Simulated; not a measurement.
# Be3ZnSe4: the cost of one run

Program: an electronic-structure code. Level of theory: DFT PBE, scalar-relativistic, plane waves, PAW. These are calculated values, not measurements.

### Step 1. Starting point

Symmetry: P-4m2, No. 115, tetragonal system. The conventional cell has a = 3.752 Å, b = 3.752 Å, c = 10.613 Å, α = 90.00°, β = 90.00°, γ = 90.00°. Be (site symmetry 2mm) is surrounded by 4 Se at 2.30 Å. Be (site symmetry -4m2) is surrounded by 4 Se at 2.30 Å. Around Zn (site symmetry -4m2) lie 4 Se at 2.30 Å. Se (site symmetry 2mm) is surrounded by 4 Be at 2.30 Å. Se (site symmetry 2mm) is surrounded by 2 Be at 2.30 Å and 2 Zn at 2.30 Å.

As a file:

```cif
data_structure
_symmetry_space_group_name_H-M 'P-4m2'
_symmetry_Int_Tables_number 115
_cell_length_a 3.7522
_cell_length_b 3.7522
_cell_length_c 10.6128
_cell_angle_alpha 90.000
_cell_angle_beta 90.000
_cell_angle_gamma 90.000
_cell_volume 149.42
loop_
_atom_site_label
_atom_site_type_symbol
_atom_site_symmetry_multiplicity
_atom_site_Wyckoff_symbol
_atom_site_fract_x
_atom_site_fract_y
_atom_site_fract_z
_atom_site_occupancy
Be1 Be 2 e 0.00000 0.00000 0.75000 1
Be2 Be 1 b 0.50000 0.50000 0.00000 1
Zn1 Zn 1 c 0.50000 0.50000 0.50000 1
Se1 Se 2 g 0.50000 0.00000 0.12500 1
Se2 Se 2 g 0.00000 0.50000 0.37500 1
```

The start is an ordering of an alloy on its end members' structure types: elements ordered on the sites of the ZnSe type, Be/Zn on Zn (P-4m2, No. 115).

### Step 2. Probe: one point on a coarse mesh

input.yaml

```yaml
crystal:
  lattice:
    - [3.75219819, 0.0, 0.0]
    - [0.0, 3.75219819, 0.0]
    - [0.0, 0.0, 10.61281915]
  atoms:
    - { symbol: Be, position: [0.0, 0.0, 0.75] }
    - { symbol: Be, position: [0.5, 0.5, 0.0] }
    - { symbol: Be, position: [0.0, 0.0, 0.25] }
    - { symbol: Zn, position: [0.5, 0.5, 0.5] }
    - { symbol: Se, position: [0.5, 0.0, 0.125] }
    - { symbol: Se, position: [0.0, 0.5, 0.375] }
    - { symbol: Se, position: [0.5, 0.0, 0.625] }
    - { symbol: Se, position: [0.0, 0.5, 0.875] }
basis:
  ecutwfc: 420
kpoints:
  mp_grid: { grid: [4, 4, 2] }
hamiltonian:
  xc: pbe
scf:
  occupations: { method: gaussian, width: 0.1 }
  lower_state_search: "off"
output:
  forces: true
  stress: true
  eigenvalues: true
```

On the command line:

```console
> dft run input.yaml --threads 1 --pin off --max-ram 2560MiB --backend cpu --events-out ev --progress --plain --runs-dir out
```

What time and memory should one allow on 1 thread of Arm Neoverse V1, shared host?

About 8.2 s, with a peak of 0.37 GiB.
